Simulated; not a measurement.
# Bk²⁺ in [Hg] 5f9 6p5 6d1: an all-electron calculation

Aim: the levels, the sizes of the orbitals and the parts of the energy of the berkelium ion Bk2+.

Method: scalar-relativistic Kohn-Sham, PBEsol, spin-polarised, spherical densities, finite nucleus; open shells are filled with parallel spins first. Code: a radial shooting solver on a logarithmic mesh, Libxc functionals.

### 1 The atom as given

```
element            : berkelium (Z = 97)
charge             : +2
electrons          : 95
configuration      : [Hg] 5f9 6p5 6d1
nuclear rms radius : 5.8153 fm
```

The outer shells:

Bk²⁺
```
[Hg] core
5f [↑↓][↑↓][↑ ][↑ ][↑ ][↑ ][↑ ]
6p [↑↓][↑↓][↑ ]
6d [↑ ][  ][  ][  ][  ]
```

In the logs a row gives level, spin channel, occupation and eigenvalue; Etot, Ekin, Encl (electron-nucleus), Eh (Hartree) and Exc are energies, all in hartree; err is the last residual, it the number of iterations.

### 2 The run

Input:

```text
Z 97
configuration [Hg] 5f9 6p5 6d1 7s0 7p0
relativity scalar-relativistic
functional pbe_sol,pbe_sol
spin polarised
nucleus finite rms 5.8153 fm
c 137.035999084
```

The log of the run:

```text
1s      1   1.0000       -4852.14527812
2s      1   1.0000        -926.67319676
2p      1   3.0000        -755.35827669
3s      1   1.0000        -238.35594860
3p      1   3.0000        -191.37599684
3d      1   5.0000        -153.77383909
4s      1   1.0000         -62.98943716
4p      1   3.0000         -47.66903736
4d      1   5.0000         -33.36607116
4f      1   7.0000         -18.62588954
5s      1   1.0000         -14.77643246
5p      1   3.0000          -9.92068465
5d      1   5.0000          -5.11835413
5f      1   7.0000          -0.78994936
6s      1   1.0000          -2.66000713
6p      1   3.0000          -1.51516021
6d      1   1.0000          -0.55817847
7s      1   0.0000          -0.60513464
7p      1   0.0000          -0.39423062
1s      2   1.0000       -4852.14374000
2s      2   1.0000        -926.67084185
2p      2   3.0000        -755.35561926
3s      2   1.0000        -238.33283962
3p      2   3.0000        -191.35164804
3d      2   5.0000        -153.75407774
4s      2   1.0000         -62.97265389
4p      2   3.0000         -47.65414918
4d      2   5.0000         -33.34954364
4f      2   7.0000         -18.60192826
5s      2   1.0000         -14.70273943
5p      2   3.0000          -9.82825871
5d      2   5.0000          -5.00813038
5f      2   2.0000          -0.66603525
6s      2   1.0000          -2.53080435
6p      2   2.0000          -1.40026293
6d      2   0.0000          -0.48197657
7s      2   0.0000          -0.55105537
7p      2   0.0000          -0.35420424
Etot -32039.17591902717
Ekin 38525.389195943615
Encl -81836.63391303374
Eh 11784.166580493978
Exc -512.0977824310166
err 1.4108215979639544e-08
it 16
```

### 3 Radial structure

Sizes of the orbitals, from the radial functions (bohr):

| level | occupation | energy (eV) | <r> | outermost maximum (interpolated) | 90 % within | nodes |
| --- | --- | --- | --- | --- | --- | --- |
| 1s up | 1 | -132034 | 0.01260 | 0.00736 | 0.0235 | 0 |
| 1s down | 1 | -132034 | 0.01260 | 0.00736 | 0.0235 | 0 |
| 2s up | 1 | -25216 | 0.05286 | 0.0445 | 0.0828 | 1 |
| 2s down | 1 | -25216 | 0.05286 | 0.0445 | 0.0828 | 1 |
| 2p up | 3 | -20554 | 0.05000 | 0.0386 | 0.0819 | 0 |
| 2p down | 3 | -20554 | 0.05000 | 0.0386 | 0.0819 | 0 |
| 3s up | 1 | -6486.0 | 0.1365 | 0.126 | 0.201 | 2 |
| 3s down | 1 | -6485.4 | 0.1365 | 0.126 | 0.201 | 2 |
| 3p up | 3 | -5207.6 | 0.1420 | 0.130 | 0.212 | 1 |
| 3p down | 3 | -5206.9 | 0.1420 | 0.130 | 0.212 | 1 |
| 3d up | 5 | -4184.4 | 0.1295 | 0.107 | 0.200 | 0 |
| 3d down | 5 | -4183.9 | 0.1295 | 0.107 | 0.200 | 0 |
| 4s up | 1 | -1714.0 | 0.2940 | 0.280 | 0.420 | 3 |
| 4s down | 1 | -1713.6 | 0.2940 | 0.280 | 0.420 | 3 |
| 4p up | 3 | -1297.1 | 0.3189 | 0.302 | 0.460 | 2 |
| 4p down | 3 | -1296.7 | 0.3189 | 0.302 | 0.460 | 2 |
| 4d up | 5 | -907.94 | 0.3299 | 0.305 | 0.487 | 1 |
| 4d down | 5 | -907.49 | 0.3299 | 0.305 | 0.487 | 1 |
| 4f up | 7 | -506.84 | 0.3215 | 0.262 | 0.495 | 0 |
| 4f down | 7 | -506.18 | 0.3214 | 0.262 | 0.495 | 0 |
| 5s up | 1 | -402.09 | 0.6017 | 0.574 | 0.848 | 4 |
| 5s down | 1 | -400.08 | 0.6007 | 0.574 | 0.846 | 4 |
| 5p up | 3 | -269.96 | 0.6804 | 0.641 | 0.967 | 3 |
| 5p down | 3 | -267.44 | 0.6789 | 0.640 | 0.964 | 3 |
| 5d up | 5 | -139.28 | 0.7905 | 0.718 | 1.15 | 2 |
| 5d down | 5 | -136.28 | 0.7882 | 0.717 | 1.15 | 2 |
| 6s up | 1 | -72.382 | 1.322 | 1.21 | 1.88 | 5 |
| 6s down | 1 | -68.867 | 1.326 | 1.21 | 1.89 | 5 |
| 6p up | 3 | -41.230 | 1.647 | 1.46 | 2.38 | 4 |
| 6p down | 2 | -38.103 | 1.665 | 1.47 | 2.41 | 4 |
| 5f up | 7 | -21.496 | 1.195 | 0.898 | 1.92 | 1 |
| 5f down | 2 | -18.124 | 1.210 | 0.894 | 1.96 | 1 |
| 7s up | 0 | -16.467 | 3.229 | 2.90 | 4.61 | 6 |
| 6d up | 1 | -15.189 | 2.538 | 2.09 | 3.82 | 3 |
| 7s down | 0 | -14.995 | 3.322 | 2.99 | 4.74 | 6 |
| 6d down | 0 | -13.115 | 2.668 | 2.15 | 4.05 | 3 |
| 7p up | 0 | -10.728 | 4.230 | 3.82 | 6.04 | 5 |

The radial density on a logarithmic grid:

| r (bohr) | 4πr²ρ (e/bohr) |
| --- | --- |
| 0.000608 | 15.51 |
| 0.000974 | 28.32 |
| 0.00156 | 49.31 |
| 0.00250 | 79.80 |
| 0.00401 | 115.3 |
| 0.00644 | 140.3 |
| 0.0103 | 136.9 |
| 0.0165 | 124.5 |
| 0.0265 | 161.3 |
| 0.0425 | 191.9 |
| 0.0682 | 153.5 |
| 0.109 | 188.3 |
| 0.175 | 123.5 |
| 0.281 | 137.9 |
| 0.450 | 57.40 |
| 0.722 | 42.24 |
| 1.16 | 18.27 |
| 1.86 | 6.468 |
| 2.97 | 0.8463 |
| 4.77 | 0.04682 |

Slater integrals of the outer shells (eV):

| integral | shells | value |
| --- | --- | --- |
| F0 | 6d, 6d | 9.691 |
| F2 | 6d, 6d | 5.150 |
| F4 | 6d, 6d | 3.424 |
| F0 | 6d, 5f | 11.967 |
| F2 | 6d, 5f | 3.875 |
| F4 | 6d, 5f | 2.051 |
| G1 | 6d, 5f | 2.240 |
| G3 | 6d, 5f | 1.671 |
| G5 | 6d, 5f | 1.256 |
| F0 | 6d, 6p | 11.370 |

X-ray form factor f at sin θ/λ (1/Å): 0.05: 93.96, 0.15: 87.02, 0.25: 77.62, 0.4: 65.04, 0.6: 52.94, 1: 37.79, 1.5: 26.55.

### 4 Results

```
                        quantity                   value
                    total energy     -32039.1759 hartree
exchange-correlation share of it                  1.60 %
                            −T/E                  1.2024
          highest occupied level       6d up, -15.189 eV
    most extended occupied level  6d up, <r> = 2.54 bohr
 radius at density 0.001 e/bohr³               3.87 bohr
    maxima of the radial density                       4
```

6 principal shells are occupied and 4 maxima appear in the radial density; where shells overlap, one shows as a shoulder or not at all. −T/E is 1.202: with relativity the kinetic term as defined here no longer equals −E. This is not the tabulated ground configuration, so its levels and sizes aren't those of the ground state, and no measured value stands beside it.

Run time: the run behind this needed 0.38 s of wall time on one thread (processor not recorded).
